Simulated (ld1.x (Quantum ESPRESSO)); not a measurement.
# A TM potential for copper, from input to tests

Task: generate the file, and judge it by its errors in other configurations, its logarithmic derivatives, its ghosts and its cutoff.

The numbers are computed with ld1.x (Quantum ESPRESSO) 7.5 (LDA (PW92), scalar-relativistic, spin-unpolarised reference atom).

## Step 1: The design

Typed settings, in words:

| Item | Value |
| --- | --- |
| element | copper (Cu, Z = 29) |
| type | norm-conserving Troullier–Martins (Kleinman–Bylander form) |
| frozen core | [Ne] |
| valence charge | 19 |
| reference configuration | 3s2 3p6 3d10 4s0.75 4p0 (charge +0.25) |
| partial waves | 3s (bound): rc 1.00 bohr; 3p (bound): rc 0.75 bohr; 3d (bound): rc 1.10 bohr |
| occupied shells without a wave | 4s |
| local potential | the d channel |
| core correction | Bessel-smoothed model core inside 0.70 bohr |

## Step 2: Generation

The input, Cu.in:

```
 &input
   title='Cu', zed=29., rel=1, dft='PW', iswitch=3,
   config='[Ar] 3d10 4s0.75 4p0',
   nld=3, rlderiv=1.20, eminld=-11.0, emaxld=5.0, deld=0.04
 /
 &inputp
   pseudotype=2, tm=.true., lloc=2,
   nlcc=.true., new_core_ps=.true., rcore=0.70,
   file_pseudopw='Cu.UPF', file_wfcaegen='ae.wfc', file_wfcncgen='nc.wfc', file_beta='beta', file_chi='chi'
 /
3
3S  1  0   2.00   0.00  1.00  1.00  0.0
3P  2  1   6.00   0.00  0.75  0.75  0.0
3D  3  2  10.00   0.00  1.10  1.10  0.0
 &test
   configts(1)='3s2 3p6 3d10 4s0.75 4p0'
 /
```

On the command line:

```
$ ld1.x < Cu.in > Cu.out
```

Output in Cu.out (without the banner and most projector matrices):

```text
     Program LD1 v.7.5
     --------------------------- All-electron run ----------------------------

     Cu
     scalar relativistic calculation

     atomic number is 29.00
     dft =PW   lsd =0 sic =0 latt =0  beta=0.20 tr2=1.0E-14
     Exchange-correlation= PW
                           (   1   4   0   0   0   0   0)
     mesh =1199 r(mesh) = 100.25372 a.u. xmin = -7.00 dx = 0.01250
     1 Ry =  13.60569312 eV, c = 137.03599908

     n l     nl                  e(Ry)          e(Ha)          e(eV)
     1 0     1S 1( 2.00)      -649.3872      -324.6936     -8835.3635
     2 0     2S 1( 2.00)       -78.0809       -39.0405     -1062.3451
     2 1     2P 1( 6.00)       -67.4999       -33.7500      -918.3830
     3 0     3S 1( 2.00)        -8.5374        -4.2687      -116.1576
     3 1     3P 1( 6.00)        -5.4423        -2.7211       -74.0462
     3 2     3D 1(10.00)        -0.5393        -0.2696        -7.3371
     4 0     4S 1( 0.75)        -0.4840        -0.2420        -6.5858
     4 1     4P 1( 0.00)        -0.1548        -0.0774        -2.1066

     final scf error:  5.0E-15 reached in  20 iterations

     Etot =   -3304.421660 Ry,   -1652.210830 Ha,  -44958.947061 eV

     Ekin =    3352.177109 Ry,    1676.088555 Ha,   45608.693042 eV
     Encl =   -7957.922810 Ry,   -3978.961405 Ha, -108273.055645 eV
     Eh   =    1431.048221 Ry,     715.524110 Ha,   19470.402934 eV
     Exc  =    -129.724181 Ry,     -64.862090 Ha,   -1764.987393 eV

     normalization and overlap integrals

     s(1S/1S) =  1.000000  <r> =   0.0522  <r2> =    0.0037  r(max) =   0.0341
     s(2S/2S) =  1.000000  <r> =   0.2357  <r2> =    0.0655  r(max) =   0.1960
     s(2P/2P) =  1.000000  <r> =   0.2066  <r2> =    0.0524  r(max) =   0.1585
     s(3S/3S) =  1.000000  <r> =   0.7135  <r2> =    0.5893  r(max) =   0.6112
     s(3P/3P) =  1.000000  <r> =   0.7505  <r2> =    0.6676  r(max) =   0.6189
     s(3D/3D) =  1.000000  <r> =   1.0387  <r2> =    1.5294  r(max) =   0.6036
     s(4S/4S) =  1.000000  <r> =   2.7942  <r2> =    9.1392  r(max) =   2.2149
     s(4P/4P) =  1.000000  <r> =   4.2143  <r2> =   21.3740  r(max) =   3.2227

     ------------------------ End of All-electron run ------------------------

     --------------------- Generating NC pseudopotential ---------------------

      Generating local pot.: lloc=2, matching radius rcloc =   1.1000

      Computing core charge for nlcc:

       r > 0.70 : true rho core
      Core charge pseudized with two Bessel functions
      Integrated core pseudo-charge :   1.20

      Wfc   3S  rcut= 1.008  Using Troullier-Martins method

      Wfc   3P  rcut= 0.747  Using Troullier-Martins method

     ------------------- End of pseudopotential generation -------------------

     [... the all-electron block is printed once more ...]


     Computing logarithmic derivative in   1.19300
     Computing logarithmic derivative in   1.19300
     Computing the partial wave expansion
     R is outside the sphere for l=    0 j= 0.00
     R is outside the sphere for l=    1 j= 0.00
       no projector for channel:   2

     ---------------------- Testing the pseudopotential ----------------------

     Cu
     scalar relativistic calculation

     atomic number is 29.00   valence charge is 19.00
     dft =PW   lsd =0 sic =0 latt =0  beta=0.20 tr2=1.0E-14
     mesh =1199 r(mesh) = 100.25372 xmin = -7.00 dx = 0.01250

     n l     nl             e AE (Ry)        e PS (Ry)    De AE-PS (Ry)
     1 0     3S   1( 2.00)       -8.53742       -8.53744        0.00002
     2 1     3P   1( 6.00)       -5.44230       -5.44251        0.00021
     3 2     3D   1(10.00)       -0.53927       -0.53927        0.00001
     2 0     4S   1( 0.75)       -0.48405       -0.50796        0.02392  !
     3 1     4P   1( 0.00)       -0.15483       -0.15192       -0.00291

     eps = 3.9E-15  iter = 22

     Etot =   -3304.421660 Ry,   -1652.210830 Ha,  -44958.947061 eV
     Etotps =  -392.565179 Ry,    -196.282589 Ha,   -5341.121352 eV

     Ekin =     225.918688 Ry,     112.959344 Ha,    3073.780337 eV
     Encl =    -987.945965 Ry,    -493.972983 Ha,  -13441.689627 eV
     Ehrt =     347.218143 Ry,     173.609071 Ha,    4724.143498 eV
     Ecxc =     -38.925469 Ry,     -19.462734 Ha,    -529.607982 eV
     (Ecc =      -0.870201 Ry,      -0.435100 Ha,     -11.839684 eV)
     Epseu=      61.169425 Ry,      30.584712 Ha,     832.252422 eV

     ---------------------- End of pseudopotential test ----------------------
```

Run time: 1.8 s. Hardware: 1 thread, shared host. This counts the later configuration tests of the new file too.

Partial waves on a coarse radial grid (AE all-electron, PS pseudo):

```csv
r (bohr),3p AE,3p PS
0.055,-0.3731,0.0236
0.110,-0.6467,0.0928
0.165,-0.5692,0.2032
0.220,-0.2716,0.3472
0.275,0.1026,0.5145
0.330,0.4611,0.6922
0.385,0.7586,0.8650
0.440,0.9799,1.0170
0.495,1.1269,1.1346
0.550,1.2096,1.2092
0.605,1.2408,1.2400
0.660,1.2330,1.2328
0.715,1.1971,1.1971
0.770,1.1424,1.1424
0.825,1.0758,1.0758
0.880,1.0025,1.0025
0.935,0.9266,0.9266
0.990,0.8507,0.8507
1.045,0.7769,0.7769
1.100,0.7062,0.7062
1.155,0.6397,0.6397
1.210,0.5776,0.5776
1.265,0.5202,0.5202
1.320,0.4675,0.4675
1.375,0.4192,0.4192
1.430,0.3753,0.3753
```

## Step 3: Testing the new file in other configurations

The input, Cu.test.in:

```
 &input
   title='Cu', zed=29., rel=1, dft='PW', iswitch=2,
   config='[Ar] 3d10 4s0.75 4p0'
 /
 &test
   file_pseudo='Cu.UPF', nconf=10,
   configts(1)='3s2 3p6 3d10 4s0.75 4p0',
   configts(2)='3s2 3p6 3d10 4s1 4p0',
   configts(3)='3s2 3p6 3d10 4s0 4p0',
   configts(4)='3s2 3p6 3d9 4s0 4p0',
   configts(5)='3s2 3p6 3d9 4s1 4p0',
   configts(6)='3s2 3p5 3d10 4s1 4p0',
   configts(7)='3s2 3p6 3d10 4s0.5 4p0',
   configts(8)='3s2 3p6 3d7 4s0 4p0',
   configts(9)='3s2 3p6 3d10 4s0.75 4p0', lsdts(9)=1,
   configts(10)='3s2 3p6 3d10 4s1 4p0', lsdts(10)=1
 /
```

On the command line:

```
$ ld1.x < Cu.test.in > Cu.test.out
```

Cu.test.out, the pseudopotential blocks, each with the warnings that came before it:

```text
     ---------------------- Testing the pseudopotential ----------------------

     Cu
     scalar relativistic calculation

     atomic number is 29.00   valence charge is 19.00
     dft =PW   lsd =0 sic =0 latt =0  beta=0.20 tr2=1.0E-14
     mesh =1199 r(mesh) = 100.25372 xmin = -7.00 dx = 0.01250

     n l     nl             e AE (Ry)        e PS (Ry)    De AE-PS (Ry)
     1 0     3S   1( 2.00)       -8.53742       -8.53744        0.00002
     2 1     3P   1( 6.00)       -5.44230       -5.44251        0.00021
     3 2     3D   1(10.00)       -0.53927       -0.53927        0.00001
     2 0     4S   1( 0.75)       -0.48405       -0.50796        0.02392  !
     3 1     4P   1( 0.00)       -0.15483       -0.15192       -0.00291

     eps = 3.1E-15  iter = 21

     Etot =   -3304.421660 Ry,   -1652.210830 Ha,  -44958.947061 eV
     Etotps =  -392.565177 Ry,    -196.282588 Ha,   -5341.121323 eV

     Ekin =     225.918691 Ry,     112.959345 Ha,    3073.780374 eV
     Encl =    -987.945966 Ry,    -493.972983 Ha,  -13441.689635 eV
     Ehrt =     347.218142 Ry,     173.609071 Ha,    4724.143492 eV
     Ecxc =     -38.925469 Ry,     -19.462734 Ha,    -529.607982 eV
     (Ecc =      -0.870201 Ry,      -0.435100 Ha,     -11.839684 eV)
     Epseu=      61.169425 Ry,      30.584713 Ha,     832.252427 eV

     ---------------------- End of pseudopotential test ----------------------

     Warning: n=1, l=0 expected 0 nodes, found 1
     Warning: n=2, l=0 expected 1 nodes, found 2
     Warning: n=2, l=1 expected 0 nodes, found 1
     ---------------------- Testing the pseudopotential ----------------------

     Cu
     [...]
     n l     nl             e AE (Ry)        e PS (Ry)    De AE-PS (Ry)
     1 0     3S   1( 2.00)       -8.38986       -8.38298       -0.00688  !
     2 1     3P   1( 6.00)       -5.29423       -5.28778       -0.00646  !
     3 2     3D   1(10.00)       -0.39130       -0.38481       -0.00650  !
     2 0     4S   1( 1.00)       -0.35707       -0.37315        0.01608  !
     3 1     4P   1( 0.00)       -0.05745       -0.04983       -0.00762  !

     eps = 7.2E-15  iter = 29

     Etot =   -3304.526658 Ry,   -1652.263329 Ha,  -44960.375630 eV
     Etotps =  -392.675165 Ry,    -196.337583 Ha,   -5342.617796 eV
     dEtot_ae =      -0.104998 Ry
     dEtot_ps =      -0.109989 Ry,   Delta E=       0.004991 Ry

     [...]
     ---------------------- End of pseudopotential test ----------------------

     ---------------------- Testing the pseudopotential ----------------------

     Cu
     [...]
     n l     nl             e AE (Ry)        e PS (Ry)    De AE-PS (Ry)
     1 0     3S   1( 2.00)       -9.02830       -9.05436        0.02606  !
     2 1     3P   1( 6.00)       -5.93485       -5.95992        0.02507  !
     3 2     3D   1(10.00)       -1.02948       -1.05347        0.02399  !
     2 0     4S   1( 0.00)       -0.89312       -0.94908        0.05596  !
     3 1     4P   1( 0.00)       -0.48709       -0.51223        0.02514  !

     eps = 2.7E-15  iter = 20

     Etot =   -3303.907250 Ry,   -1651.953625 Ha,  -44951.948146 eV
     Etotps =  -392.021853 Ry,    -196.010926 Ha,   -5333.729029 eV
     dEtot_ae =       0.514411 Ry
     dEtot_ps =       0.543324 Ry,   Delta E=      -0.028913 Ry

     [...]
     ---------------------- End of pseudopotential test ----------------------

     ---------------------- Testing the pseudopotential ----------------------

     Cu
     [...]
     n l     nl             e AE (Ry)        e PS (Ry)    De AE-PS (Ry)
     1 0     3S   1( 2.00)      -10.27484      -10.31388        0.03904  !
     2 1     3P   1( 6.00)       -7.17158       -7.20896        0.03738  !
     3 2     3D   1( 9.00)       -2.20390       -2.23840        0.03449  !
     2 0     4S   1( 0.00)       -1.65698       -1.75764        0.10065  !
     3 1     4P   1( 0.00)       -1.13058       -1.17411        0.04352  !

     eps = 6.8E-15  iter = 19

     Etot =   -3302.313118 Ry,   -1651.156559 Ha,  -44930.258882 eV
     Etotps =  -390.398044 Ry,    -195.199022 Ha,   -5311.635985 eV
     dEtot_ae =       2.108542 Ry
     dEtot_ps =       2.167132 Ry,   Delta E=      -0.058590 Ry

     [...]
     ---------------------- End of pseudopotential test ----------------------

     ---------------------- Testing the pseudopotential ----------------------

     Cu
     [...]
     n l     nl             e AE (Ry)        e PS (Ry)    De AE-PS (Ry)
     1 0     3S   1( 2.00)       -9.47312       -9.46692       -0.00619  !
     2 1     3P   1( 6.00)       -6.36923       -6.36421       -0.00502  !
     3 2     3D   1( 9.00)       -1.41168       -1.40601       -0.00567  !
     2 0     4S   1( 1.00)       -1.02369       -1.06777        0.04409  !
     3 1     4P   1( 0.00)       -0.58057       -0.57925       -0.00133

     eps = 4.7E-15  iter = 18

     Etot =   -3303.651818 Ry,   -1651.825909 Ha,  -44948.472821 eV
     Etotps =  -391.805343 Ry,    -195.902671 Ha,   -5330.783261 eV
     dEtot_ae =       0.769842 Ry
     dEtot_ps =       0.759834 Ry,   Delta E=       0.010009 Ry

     [...]
     ---------------------- End of pseudopotential test ----------------------

     ---------------------- Testing the pseudopotential ----------------------

     Cu
     [...]
     n l     nl             e AE (Ry)        e PS (Ry)    De AE-PS (Ry)
     1 0     3S   1( 2.00)       -9.55449       -9.54494       -0.00955  !
     2 1     3P   1( 5.00)       -6.44917       -6.43771       -0.01146  !
     3 2     3D   1(10.00)       -1.47073       -1.46616       -0.00457
     2 0     4S   1( 1.00)       -1.03094       -1.07673        0.04579  !
     3 1     4P   1( 0.00)       -0.58355       -0.58097       -0.00258

     eps = 5.4E-15  iter = 18

     Etot =   -3298.685955 Ry,   -1649.342978 Ha,  -44880.908818 eV
     Etotps =  -386.840352 Ry,    -193.420176 Ha,   -5263.231123 eV
     dEtot_ae =       5.735705 Ry
     dEtot_ps =       5.724824 Ry,   Delta E=       0.010881 Ry

     [...]
     ---------------------- End of pseudopotential test ----------------------

     ---------------------- Testing the pseudopotential ----------------------

     Cu
     [...]
     n l     nl             e AE (Ry)        e PS (Ry)    De AE-PS (Ry)
     1 0     3S   1( 2.00)       -8.69366       -8.70136        0.00770  !
     2 1     3P   1( 6.00)       -5.59907       -5.60664        0.00758  !
     3 2     3D   1(10.00)       -0.69561       -0.70276        0.00715  !
     2 0     4S   1( 0.50)       -0.61662       -0.64944        0.03282  !
     3 1     4P   1( 0.00)       -0.26077       -0.26452        0.00376

     eps = 3.9E-15  iter = 16

     Etot =   -3304.284200 Ry,   -1652.142100 Ha,  -44957.076812 eV
     Etotps =  -392.420632 Ry,    -196.210316 Ha,   -5339.154692 eV
     dEtot_ae =       0.137461 Ry
     dEtot_ps =       0.144545 Ry,   Delta E=      -0.007084 Ry

     [...]
     ---------------------- End of pseudopotential test ----------------------

     ---------------------- Testing the pseudopotential ----------------------

     Cu
     [...]
     n l     nl             e AE (Ry)        e PS (Ry)    De AE-PS (Ry)
     1 0     3S   1( 2.00)      -13.46679      -13.53274        0.06594  !
     2 1     3P   1( 6.00)      -10.32914      -10.38835        0.05921  !
     3 2     3D   1( 7.00)       -5.23728       -5.28054        0.04326  !
     2 0     4S   1( 0.00)       -3.53685       -3.81731        0.28046  !
     3 1     4P   1( 0.00)       -2.80894       -2.86701        0.05807  !

     eps = 6.8E-15  iter = 18

     Etot =   -3295.006787 Ry,   -1647.503393 Ha,  -44830.851177 eV
     Etotps =  -383.009839 Ry,    -191.504920 Ha,   -5211.114334 eV
     dEtot_ae =       9.414874 Ry
     dEtot_ps =       9.555337 Ry,   Delta E=      -0.140464 Ry

     [...]
     ---------------------- End of pseudopotential test ----------------------

     ---------------------- Testing the pseudopotential ----------------------

     Cu
     [...]
     n l     nl             e AE (Ry)        e PS (Ry)    De AE-PS (Ry)
     1 0     3S   1( 1.00)       -8.53387       -8.53622        0.00235
     2 1     3P   1( 3.00)       -5.43927       -5.44098        0.00171
     3 2     3D   1( 5.00)       -0.54103       -0.54191        0.00088
     2 0     4S   1( 0.75)       -0.50460       -0.52594        0.02134  !
     3 1     4P   1( 0.00)       -0.16977       -0.16412       -0.00565  !
     1 0     3S   2( 1.00)       -8.53528       -8.53443       -0.00084
     2 1     3P   2( 3.00)       -5.43967       -5.43984        0.00017
     3 2     3D   2( 5.00)       -0.53182       -0.53243        0.00061
     2 0     4S   2( 0.00)       -0.45578       -0.48513        0.02935  !
     3 1     4P   2( 0.00)       -0.13353       -0.13637        0.00283

     eps = 6.4E-15  iter = 23

     Etot =   -3304.430713 Ry,   -1652.215356 Ha,  -44959.070222 eV
     Etotps =  -392.572786 Ry,    -196.286393 Ha,   -5341.224860 eV
     dEtot_ae =      -0.009052 Ry
     dEtot_ps =      -0.007610 Ry,   Delta E=      -0.001442 Ry

     [...]
     ---------------------- End of pseudopotential test ----------------------

     ---------------------- Testing the pseudopotential ----------------------

     Cu
     [...]
     n l     nl             e AE (Ry)        e PS (Ry)    De AE-PS (Ry)
     1 0     3S   1( 1.00)       -8.38405       -8.38021       -0.00383
     2 1     3P   1( 3.00)       -5.28906       -5.28464       -0.00442
     3 2     3D   1( 5.00)       -0.39214       -0.38697       -0.00517  !
     2 0     4S   1( 1.00)       -0.38067       -0.39433        0.01365  !
     3 1     4P   1( 0.00)       -0.07233       -0.06219       -0.01013  !
     1 0     3S   2( 1.00)       -8.38603       -8.37830       -0.00773  !
     2 1     3P   2( 3.00)       -5.28980       -5.28352       -0.00628  !
     3 2     3D   2( 5.00)       -0.38084       -0.37524       -0.00560  !
     2 0     4S   2( 0.00)       -0.32150       -0.34384        0.02234  !
     3 1     4P   2( 0.00)       -0.03463       -0.03292       -0.00171

     eps = 3.4E-15  iter = 31

     Etot =   -3304.541259 Ry,   -1652.270630 Ha,  -44960.574283 eV
     Etotps =  -392.687695 Ry,    -196.343847 Ha,   -5342.788265 eV
     dEtot_ae =      -0.119599 Ry
     dEtot_ps =      -0.122518 Ry,   Delta E=       0.002919 Ry

     [...]
     ---------------------- End of pseudopotential test ----------------------
```

The tests as a table, with energies relative to 3s2 3p6 3d10 4s0.75 4p0. Spin-polarised rows fill open shells by Hund's rule and count from the unpolarised reference. A star marks tests that logged a warning.

| valence configuration | charge | ΔE all-electron (eV) | error AE − PS (meV) |
| --- | --- | --- | --- |
| 3s2 3p6 3d10 4s1 4p0 * | 0 | -1.429 | +68 |
| 3s2 3p6 3d10 4s0 4p0 | +1 | 6.999 | -393 |
| 3s2 3p6 3d9 4s0 4p0 | +2 | 28.688 | -797 |
| 3s2 3p6 3d9 4s1 4p0 | +1 | 10.474 | +136 |
| 3s2 3p5 3d10 4s1 4p0 | +1 | 78.038 | +148 |
| 3s2 3p6 3d10 4s0.5 4p0 | +0.5 | 1.870 | -96 |
| 3s2 3p6 3d7 4s0 4p0 | +4 | 128.096 | -1911 |
| 3s2 3p6 3d10 4s0.75 4p0 (spin-polarised) | +0.25 | -0.123 | -20 |
| 3s2 3p6 3d10 4s1 4p0 (spin-polarised) | 0 | -1.627 | +40 |

## Step 4: Does it scatter like the atom?

Taken from the files of the generation run. The phase is arctan(r·u′/u) with u = r·R, unwrapped, with energies in Ry. A pole is an energy at which the radial function vanishes at the test radius. The pseudo phase is shifted by a multiple of π to meet the all-electron one at the reference energy. Levels narrower than the energy grid can be missing from the poles. The last column is the largest difference on the grid between −1 and +1 Ry.

| channel | radius (bohr) | reference (Ry) | poles AE | poles PS | window around the reference with phases within 0.05 rad (Ry) | largest difference near zero (rad) |
| --- | --- | --- | --- | --- | --- | --- |
| s | 1.19 | -8.54 | -6.89 | -6.89 | below 0.4 | 0.081 |
| p | 1.19 | -5.44 | -3.49 | -3.45 | the whole range | 0.014 |
| d | 1.19 | -0.54 | 1.86 | 1.99 | the whole range | 0.008 |

Phases (rad) along the scan:

```csv
E (Ry),s AE,s PS,d AE,d PS
-11.00,0.942,0.946,1.315,1.318
-10.52,0.769,0.774,1.308,1.312
-10.04,0.431,0.437,1.302,1.305
-9.56,-0.201,-0.197,1.294,1.298
-9.08,-0.844,-0.844,1.286,1.290
-8.60,-1.193,-1.193,1.277,1.281
-8.12,-1.371,-1.371,1.267,1.271
-7.64,-1.475,-1.474,1.256,1.261
-7.16,-1.542,-1.542,1.244,1.248
-6.68,-1.590,-1.590,1.229,1.235
-6.20,-1.627,-1.626,1.213,1.219
-5.72,-1.656,-1.656,1.194,1.200
-5.24,-1.681,-1.681,1.171,1.177
-4.76,-1.702,-1.703,1.143,1.150
-4.28,-1.721,-1.722,1.108,1.116
-3.80,-1.739,-1.741,1.063,1.072
-3.32,-1.756,-1.759,1.002,1.012
-2.84,-1.772,-1.777,0.916,0.926
-2.36,-1.788,-1.795,0.784,0.796
-1.88,-1.804,-1.814,0.567,0.579
-1.40,-1.820,-1.834,0.192,0.201
-0.92,-1.836,-1.856,-0.356,-0.353
-0.44,-1.854,-1.881,-0.849,-0.849
0.04,-1.872,-1.911,-1.153,-1.150
0.52,-1.892,-1.948,-1.332,-1.326
1.00,-1.914,-1.995,-1.445,-1.437
1.48,-1.938,-2.059,-1.523,-1.512
1.96,-1.964,-2.156,-1.582,-1.568
2.44,-1.993,-2.320,-1.628,-1.611
2.92,-2.027,-2.645,-1.666,-1.647
3.40,-2.066,-3.307,-1.700,-1.678
3.88,-2.110,-4.023,-1.731,-1.705
4.36,-2.163,-4.395,-1.760,-1.730
4.84,-2.227,-4.580,-1.788,-1.753
```

## Step 5: Cutoff and ghost test in a Bessel basis

A separate test, outside the generator: the pseudo-atom's Hamiltonian at the reference potential is diagonalised in spherical Bessel functions j_l(qr) that vanish at 20 bohr, with q² up to the cutoff.

All-electron valence levels (Ry): 3s -8.5374, 4s -0.4840, 3p -5.4423, 4p -0.1548, 3d -0.5393. The lowest levels of each channel (Ry) by cutoff; the last column sums, over occupied levels, occupation times the distance from the level at 400 Ry. A positive value at high cutoff is not a bound level.

```csv
cutoff (Ry),s #1,s #2,p #1,p #2,d #1,f #1,Σ f·Δε (mRy)
8,-6.9439,-0.3585,-1.2739,-0.0530,0.0206,0.0767,33907.8
18,-8.3435,-0.4725,-3.0598,-0.0991,0.0202,0.0767,20304.2
35,-8.4205,-0.4880,-4.8552,-0.1386,0.0197,0.0767,9360.9
55,-8.4847,-0.4882,-5.3515,-0.1496,0.0179,0.0767,6236.2
90,-8.5309,-0.4926,-5.4286,-0.1518,-0.1880,0.0767,3619.2
140,-8.5342,-0.5058,-5.4355,-0.1519,-0.5142,0.0767,299.7
200,-8.5372,-0.5079,-5.4418,-0.1519,-0.5389,0.0767,6.9
230,-8.5372,-0.5079,-5.4421,-0.1519,-0.5390,0.0767,5.0
400,-8.5374,-0.5080,-5.4424,-0.1519,-0.5392,0.0767,0.0
```

The sum stays within 10 mRy from 200 Ry and within 1 mRy only somewhere over 300 Ry. The sum leaves out empty levels, which can need more. Ghost test: no level below the all-electron spectrum of its channel (s, p, d, f tested).

## Step 6: Summary of results

| quantity | value |
| --- | --- |
| cutoffs for 10 and 1 mRy, occupied levels | 200 Ry and over 300 Ry |
| bound ghosts | none found |
| largest miss of a reference level | 325 meV (4s) |
| largest test error (AE − PS), unpolarised tests | -1911 meV, for 3s2 3p6 3d7 4s0 4p0 |
| largest phase difference near zero energy, channels read | 0.081 rad |

Already in the reference configuration the 4s level is off by 325 meV; it has no partial wave or projector of its own. By total energies transferability is poor: the largest error is 1911 meV on 128.1 eV, for 3s2 3p6 3d7 4s0 4p0. That test lies far up in energy; among those under 40 eV, nearer to bonding, the largest error is 797 meV. The potential is very hard: the looser tolerance needs 200 Ry. The tighter tolerance needs over 300 Ry, and converged work needs a cutoff nearer that. The Bessel-basis test finds no level below the valence levels. Of the channels read, s scatters worst near zero energy, by up to 0.08 rad. All of this concerns the isolated atom, not yet a solid.
